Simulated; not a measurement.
# Co3F: a trial structure relaxed, part 3 of 3

Where does Co3F go from the start given, Li3N type (P6/mmm, No. 191)?

DFT PBE, scalar-relativistic, plane waves, PAW. The steps go on from the part before.

**5. Variant: xc_grid 3, occupations.width 0.005**

input.yaml reads:

```yaml
crystal:
  lattice:
    - [4.0610795882, 0.0, 0.0]
    - [-2.0305397941, 3.5169980902, 0.0]
    - [0.0, 0.0, 3.8450746086]
  atoms:
    - { symbol: Co, position: [0.0, 0.0, 0.5], spin: 2.07 }
    - { symbol: Co, position: [0.3333333333, 0.6666666667, 0.0], spin: 2.07 }
    - { symbol: Co, position: [0.6666666667, 0.3333333333, 0.0], spin: 2.07 }
    - { symbol: F, position: [0.0, 0.0, 0.0] }
basis:
  ecutwfc: 420
  xc_grid: 3
kpoints:
  mp_grid: { grid: [12, 12, 12] }
hamiltonian:
  xc: pbe
scf:
  occupations: { method: gaussian, width: 0.005 }
output:
  forces: true
  eigenvalues: true
  stress: true
magnetization:
  spin_polarized: true
relax:
  adjacent_minimum: "off"
  f_tol: 0.01
  max_steps: 80
  cell: { stress_tol: 0.05 }
```

Run with:

```
> dft run input.yaml --threads 1 --pin off --max-ram 2560MiB --backend cpu --events-out ev --progress --plain --runs-dir out
```

Output:

```text
Warning: RAYON_NUM_THREADS=1 ignored (pool sized by the plan → 1); use --threads N
Engine: dft, x86_64-unknown-linux-gnu
Pseudopotentials: kind: paw
Pseudopotential: Co, paw, valence charge 17, recommended cutoff 420 eV (normal), Co.paw
Pseudopotential: F, paw, valence charge 7, recommended cutoff 420 eV (normal), F.paw
Functional definition: PBE
  parameter kappa = 0.804
  parameter beta = 0.06672455060314922
  exchange = pbe_x(kappa = kappa, mu = beta*pi^2/3)
  correlation = pbe_c(beta = beta)
Crystal: 4 atoms, lattice volume = 54.918 Å³
Basis set: ecut = 420 eV, 1117 PW (Γ), exchange–correlation on 90×90×81 points (27 copies of the dense FFT grid, shifted against one another)
Bands: 39, of which v1, the nominal top of the filled ones, is band 29 counted from 1 (28 counted from 0)
Symmetry: 24 space group operations
Space group: P6/mmm (ITA 191), of the structure as read, at distance tolerance 3.8e-5 Å
Magnetic group: BNS 191.233 (UNI 1463), of the structure as read, at distance tolerance 3.8e-5 Å
k-points: 133 of 1728
Non-local potential: Co, projectors of the file, l = 0: 3, l = 1: 2, l = 2: 3, l = 3: 1
Non-local potential: F, projectors of the file, l = 0: 2, l = 1: 2, l = 2: 1
PAW form: soft (Blöchl's): semilocal exchange-correlation on the pseudo side does not see the compensation charge
PAW one-centre angular grid: Co, 590 points (default); XC on 64 Gauss nodes
PAW one-centre angular grid: F, 110 points (default); XC on 64 Gauss nodes
Initial density: superposition of atomic densities (chi_scale 0.1, normalization cell, long waves kept (reshape's long-wave potential 0.07 eV rms))
Starting moments: Σ|m| = 6.21 μB on 3 of 4 sites
Initial wavefunctions: pseudopotential atomic-orbital guess
Functional: x = pbe(κ = 0.804, μ = 0.2195149727645171), c = pbe(β = 0.06672455060314922)
SCF iter   1: F=—  HF=-16189.201244 eV  |F-HF|=—  |Δ(HF+E_count)|=         —  Δρ=2.39e-1 (↑2.17e-1 ↓2.39e-1)  dr2=1.14e2  dr2_m=3.06e-1  M=5.003 μB ∫|m|=5.212 μB  β_m=0.30  ethr=3.10e-3  ⟨swp⟩=6.1  Hψ=36941  notcnv=0
Mixer restart at iter 1: flushing history
preconditioner: auto → Kerker (q_TF=auto, 2.753 Å⁻¹)  [metal: Δε(μ)=0.001 eV  Ē_g=8.171 eV  σ=0.005 eV  W_gap=0.11  n_scr=20 (ndim 8)  ℏωp=29.2 eV  f_vac=0.000  D(μ)=11.39/eV (n_scr^D=210)]
spin=Collinear: Kerker preconditioning applied to the charge; magnetization (m = ρ↑ − ρ↓) channel mixes plain (no charge-response kernel on spin).
SCF iter   2: F=—  HF=-16181.339458 eV  |F-HF|=—  |Δ(HF+E_count)|=    7.86e0  Δρ=4.56e-2 (↑3.95e-2 ↓4.56e-2)  dr2=4.52e0  dr2_m=2.25e-1  M=5.721 μB ∫|m|=6.014 μB  β_m=0.32  ethr=3.10e-3  ⟨swp⟩=4.0  Hψ=29932  notcnv=0  defer=708
SCF iter   3: F=—  HF=-16181.330254 eV  |F-HF|=—  |Δ(HF+E_count)|=   9.20e-3  Δρ=3.30e-2 (↑3.23e-2 ↓3.30e-2)  dr2=2.42e0  dr2_m=1.15e-1  M=5.698 μB ∫|m|=6.044 μB  β_m=0.63  ethr=3.10e-3  ⟨swp⟩=2.0  Hψ=14464  notcnv=0  defer=703
SCF iter   4: F=—  HF=-16181.110493 eV  |F-HF|=—  |Δ(HF+E_count)|=   2.20e-1  Δρ=2.93e-2 (↑2.45e-2 ↓2.93e-2)  dr2=7.00e-1  dr2_m=2.12e-2  M=5.656 μB ∫|m|=6.158 μB  β_m=0.55  ethr=3.10e-3  ⟨swp⟩=2.9  Hψ=19809  notcnv=0  defer=677
SCF iter   5: F=—  HF=-16181.063044 eV  |F-HF|=—  |Δ(HF+E_count)|=   4.74e-2  Δρ=1.49e-2 (↑6.81e-3 ↓1.49e-2)  dr2=8.97e-2  dr2_m=2.29e-2  M=5.649 μB ∫|m|=6.155 μB  β_m=0.77  ethr=1.21e-3  ⟨swp⟩=2.1  Hψ=17568  notcnv=0  defer=679
SCF iter   6: F=—  HF=-16181.149547 eV  |F-HF|=—  |Δ(HF+E_count)|=         —  Δρ=1.45e-2 (↑3.28e-3 ↓1.45e-2)  dr2=9.70e-2  dr2_m=3.31e-2  M=5.689 μB ∫|m|=6.188 μB  β_m=0.77  ethr=1.55e-4  ⟨swp⟩=2.3  Hψ=21058  notcnv=0  defer=678
Mixer restart at iter 6: flushing history
SCF iter   7: F=—  HF=-16181.154331 eV  |F-HF|=—  |Δ(HF+E_count)|=   4.78e-3  Δρ=1.16e-2 (↑7.93e-3 ↓1.16e-2)  dr2=9.96e-2  dr2_m=2.64e-3  M=5.678 μB ∫|m|=6.183 μB  β_m=0.62  ethr=1.55e-4  ⟨swp⟩=3.0  Hψ=21739  notcnv=0  defer=670
SCF iter   8: F=—  HF=-16181.148684 eV  |F-HF|=—  |Δ(HF+E_count)|=   5.65e-3  Δρ=3.87e-3 (↑8.02e-4 ↓3.87e-3)  dr2=1.05e-2  dr2_m=1.64e-3  M=5.666 μB ∫|m|=6.171 μB  β_m=0.65  ethr=1.55e-4  ⟨swp⟩=2.6  Hψ=18866  notcnv=0  defer=668
SCF iter   9: F=—  HF=-16181.148226 eV  |F-HF|=—  |Δ(HF+E_count)|=   4.58e-4  Δρ=3.08e-3 (↑6.56e-4 ↓3.08e-3)  dr2=4.21e-3  dr2_m=9.42e-4  M=5.664 μB ∫|m|=6.170 μB  β_m=0.83  ethr=1.81e-5  ⟨swp⟩=2.3  Hψ=14560  notcnv=0  defer=668
SCF iter  10: F=—  HF=-16181.149391 eV  |F-HF|=—  |Δ(HF+E_count)|=   1.17e-3  Δρ=2.10e-3 (↑1.13e-3 ↓2.10e-3)  dr2=3.36e-3  dr2_m=2.39e-4  M=5.663 μB ∫|m|=6.168 μB  β_m=0.69  ethr=7.26e-6  ⟨swp⟩=2.0  Hψ=17064  notcnv=0  defer=668
SCF iter  11: F=—  HF=-16181.149077 eV  |F-HF|=—  |Δ(HF+E_count)|=   3.15e-4  Δρ=4.94e-4 (↑3.73e-4 ↓4.94e-4)  dr2=7.18e-5  dr2_m=6.41e-5  M=5.662 μB ∫|m|=6.166 μB  β_m=0.72  ethr=5.79e-6  ⟨swp⟩=2.1  Hψ=16610  notcnv=0  defer=668
SCF iter  12: F=—  HF=-16181.148684 eV  |F-HF|=—  |Δ(HF+E_count)|=   3.92e-4  Δρ=7.64e-4 (↑1.25e-4 ↓7.64e-4)  dr2=2.69e-4  dr2_m=6.27e-5  M=5.659 μB ∫|m|=6.164 μB  β_m=0.72  ethr=1.24e-7  ⟨swp⟩=2.0  Hψ=19777  notcnv=0  defer=669
SCF iter  13: F=—  HF=-16181.148718 eV  |F-HF|=—  |Δ(HF+E_count)|=   3.32e-5  Δρ=5.12e-4 (↑1.63e-4 ↓5.12e-4)  dr2=1.52e-4  dr2_m=2.32e-5  M=5.660 μB ∫|m|=6.165 μB  β_m=0.63  ethr=1.24e-7  ⟨swp⟩=2.0  Hψ=19557  notcnv=0  defer=668
SCF iter  14: F=—  HF=-16181.148716 eV  |F-HF|=—  |Δ(HF+E_count)|=   1.30e-6  Δρ=1.24e-4 (↑3.55e-5 ↓1.24e-4)  dr2=1.09e-5  dr2_m=1.21e-6  M=5.661 μB ∫|m|=6.165 μB  β_m=0.81  ethr=1.24e-7  ⟨swp⟩=2.0  Hψ=15578  notcnv=0  defer=670
SCF iter  15: F=—  HF=-16181.148716 eV  |F-HF|=—  |Δ(HF+E_count)|=   4.19e-8  Δρ=3.62e-5 (↑2.02e-5 ↓3.62e-5)  dr2=1.07e-6  dr2_m=1.22e-7  M=5.661 μB ∫|m|=6.165 μB  β_m=0.76  ethr=1.88e-8  ⟨swp⟩=2.1  Hψ=13208  notcnv=0  defer=670
SCF iter  16: F=—  HF=-16181.148716 eV  |F-HF|=—  |Δ(HF+E_count)|=   4.62e-8  Δρ=1.45e-5 (↑4.19e-6 ↓1.45e-5)  dr2=1.04e-7  dr2_m=2.68e-8  M=5.661 μB ∫|m|=6.165 μB  β_m=0.88  ethr=1.85e-9  ⟨swp⟩=2.0  Hψ=13046  notcnv=0  defer=670
SCF iter  17: F=—  HF=-16181.148716 eV  |F-HF|=—  |Δ(HF+E_count)|=   2.04e-8  Δρ=6.03e-6 (↑1.90e-6 ↓6.03e-6)  dr2=1.61e-8  dr2_m=3.52e-9  M=5.661 μB ∫|m|=6.165 μB  β_m=0.94  ethr=1.79e-10  ⟨swp⟩=2.0  Hψ=12770  notcnv=0  defer=670
SCF iter  18: F=-16181.148716 eV  HF=-16181.148716 eV  |F-HF|=2.09e-8  |Δ(HF+E_count)|=   1.99e-9  Δρ=6.52e-6 (↑1.08e-6 ↓6.52e-6)  dr2=2.53e-8  dr2_m=4.56e-9  M=5.661 μB ∫|m|=6.165 μB  ethr=2.78e-11  ⟨swp⟩=8.3  Hψ=39489  notcnv=0
SCF 1 converged in 18 iterations: F = -16181.148716 eV  dr2 = 2.53e-8
relax step   1: F+E_penalty+E_count = -16181.14871639 eV  Δ(F+E_penalty+E_count) = +0.000e0 eV  max|allowed force component| = 7.401e-17 eV/Å  Δτ_max = 0.0000 Å  P = +0.081 GPa  Ω = 54.918 Å³  (18 SCF iters, dr2 threshold 1.00e-7 eV, accepted)
[... 16 lines left out ...]
relax step   2: F+E_penalty+E_count = -16181.14868170 eV  Δ(F+E_penalty+E_count) = +3.469e-5 eV  max|allowed force component| = 5.667e-17 eV/Å  Δτ_max = 0.0000 Å  P = +0.039 GPa  Ω = 54.942 Å³  energy of the carried Pulay correction = -4.844e-5 eV  (9 SCF iters, dr2 threshold 3.59e-8 eV, accepted)
[... 14 lines left out ...]
relax step   3: F+E_penalty+E_count = -16181.14863821 eV  Δ(F+E_penalty+E_count) = +4.349e-5 eV  max|allowed force component| = 3.469e-18 eV/Å  Δτ_max = 0.0000 Å  P = -0.006 GPa  Ω = 54.967 Å³  energy of the carried Pulay correction = -9.848e-5 eV  (10 SCF iters, dr2 threshold 1.05e-8 eV, accepted)
[... 13 lines left out ...]
relax step   4: F+E_penalty+E_count = -16181.14874722 eV  Δ(F+E_penalty+E_count) = -1.090e-4 eV  max|allowed force component| = 9.252e-18 eV/Å  Δτ_max = 0.0000 Å  P = -0.003 GPa  Ω = 54.967 Å³  stress off target by 1.64e-2 GPa  SCF on the basis re-selected at this cell (its energy is not comparable with the rows above)  (9 SCF iters)
basis re-selected at this cell: Δ(F+E_penalty+E_count) = -1.090e-4 eV, ΔP = +0.003 GPa vs the last step (what re-selecting the basis moved, of the pressure what is left beyond the Pulay correction that the steps carried, after the strain that the cell walked since its last selection, with what the two solves' SCF thresholds leave and, on support functions, any second-order correction that the steps lacked; it is no measure of the basis error at this ecutwfc). This SCF's stress stands 1.64e-2 GPa from its target on what of the cell is left free (relax.cell.stress_tol is 5.00e-2 GPa) and its largest allowed force component is 9.25e-18 eV/Å (relax.f_tol is 1.00e-2 eV/Å): within both
SCF converged after 9 iterations
Magnetization: 5.6623 μB (31.8311 up, 26.1689 down)
Absolute magnetization: 6.1674 μB (∫|ρ↑−ρ↓|, with the PAW one-centre terms)
Spin contamination: 0.1349 ħ² per cell (⟨S²⟩ above its minimum at these occupations)
Per-site moments (μB) at R_I (Å): [(1.8168387180237566, 0.7929666451288132), (1.9186544822602398, 0.9676481792623219), (1.9186544822602403, 0.9676481792623219), (0.05220348230657834, 0.7929666451288132)]
Free energy (F): -16181.148747 eV
Harris-Foulkes:  -16181.148747 eV  (|F-HF|=1.09e-11)
Internal energy: -16181.148646 eV  (E = F + TS)
E sigma→0 (E₀):  -16181.148697 eV
Entropy (-TS):   -0.000101 eV (-0.025 meV/atom)
Fermi energy:    11.707756 eV
--- Per-component energies (eV) ---
  E_band       = -1095.297063
  E_kinetic    = 1555.125456
  E_local      = -11288.846143  (includes V_loc(G=0)·N_el)
  E_nonlocal   = 1466.581322
  E_hartree    = 4718.684471
  E_xc         = -546.477861
  E_vxc        = -703.910051  (∫ρ·V_xc dr)
  E_paw        = -4763.602687  (= ΣΔE_a)
  E_vpaw       = -1561.618869  (= ΣTr[D̂ρ^β])
  E_aug_tail   = 0.002255  (compensation charges beyond the density's cutoff)
  E_ewald      = -7322.615459
  E_smearing   = -0.000101  (= −TS)
  E_closure    = -0.000000  (closes the sum)
  Σ components = -16181.148747   (vs F -16181.148747, Δ=0.00e0)
--- Forces (eV/Å), atoms counted from 1 ---
  atom   1  Co     0.00000000    -0.00000000     0.00000000
  atom   2  Co     0.00000000     0.00000000     0.00000000
  atom   3  Co    -0.00000000    -0.00000000     0.00000000
  atom   4  F      0.00000000     0.00000000     0.00000000
  max |Σ_I F_I| component: 3.47e-18 eV/Å
--- Stress (GPa, compression-positive) ---
        0.003157      -0.000000       0.000000
       -0.000000       0.003157      -0.000000
        0.000000      -0.000000      -0.016408
  P = ⅓ Tr σ = -0.0034 GPa (-0.034 kbar)
--- Band table (eV; the first three rows and the last of 266) ---
  k-point 0 ↑: bands = ["-84.5136", "-84.4555", "-84.2435", "-47.9255", "-47.9255", "-47.8828", "-47.7209", "-47.7209", "-47.7180", "-47.6731", "-47.3934", "-47.3934", "-14.8565", "3.2552", "3.3078", "3.3078", "6.0881", "8.4206", "8.7269", "8.7269", "8.8189", "8.8189", "9.1482", "9.1482", "9.5809", "9.5809", "9.7309", "9.8282", "10.1087", "10.1087", "10.2969", "10.2969", "16.1497", "17.5047", "17.5047", "17.6001", "19.7261", "19.7261", "20.0702"]
[... 3 lines left out ...]
--- Relaxed structure (3 steps of the walk, 3 accepted, 1 SCFs on fresh bases) ---
  F+E_penalty+E_count = -16181.14874722 eV   max|allowed force component| = 9.252e-18 eV/Å   (the final SCF, on the basis selected at the relaxed cell)
  cell:  # Å, volume = 54.9667 Å³
    - [4.063068631112385, -1.783314516711527e-33, -1.8519035365850474e-33]
    - [-2.0315343155561925, 3.5187206518629894, 2.5309563799836062e-20]
    - [-1.7534025402410617e-33, 2.7670518614454516e-20, 3.8446867642609135]
  atoms:
    - { symbol: Co, position: [-4.513898307157584e-36, 5.266214691683848e-36, 0.5000000000000001] }
    - { symbol: Co, position: [0.33333333333333337, 0.6666666666666669, -1.6550960459577808e-35] }
    - { symbol: Co, position: [0.6666666666666667, 0.33333333333333337, 1.692711865184094e-35] }
    - { symbol: F, position: [1.5787184405192443e-36, -1.782572251568749e-36, 2.263919769706678e-72] }
```

Wall time 97 s (1 thread of Intel Xeon 6975P-C (Granite Rapids), shared host); peak memory 0.72 GiB.

```tsv
run	ending	energy change	pressure (GPa)	gap (eV)	abs. moment (μB)	force (eV/Å)	cycles	time
step 4	converged	0	0.0	0.00	6.18	0.00	-	1.9 min
variant	converged	+0.4 meV/atom (σ→0)	0.0	0.00	6.17	0.00	-	97 s
```

Changing the numerical grids and smearing hardly moves the energy: +0.4 meV/atom.

**6. Ranking**

The summary covers parts 1 to 3.

Formation energies count from the elements, computed with the same settings in runs not shown here.

Rows marked E are candidates relaxed earlier by the same steps.

```
candidate                               start  space group at the end  atoms  volume (Å³/atom)  energy above the lowest (meV/atom)  gap on the mesh (eV)  formation energy (eV/atom)  largest moment (μB)
       E1  Cu3Au (L1_2) type (Pm-3m, No. 221)                   Pm-3m      4             11.76                                 0.0                  0.00                      +0.273                 2.08
        A         Li3N type (P6/mmm, No. 191)                  P6/mmm      4             13.75                               452.3                  0.00                      +0.725                 1.92
```

E1 (Pm-3m) is lowest, 452 meV/atom under A. Other structures, not tried here, may lie lower. The lowest formation energy here, +0.27 eV/atom, is positive, so the elements lie lower than the structures tried; another structure of the compound can lie lower.
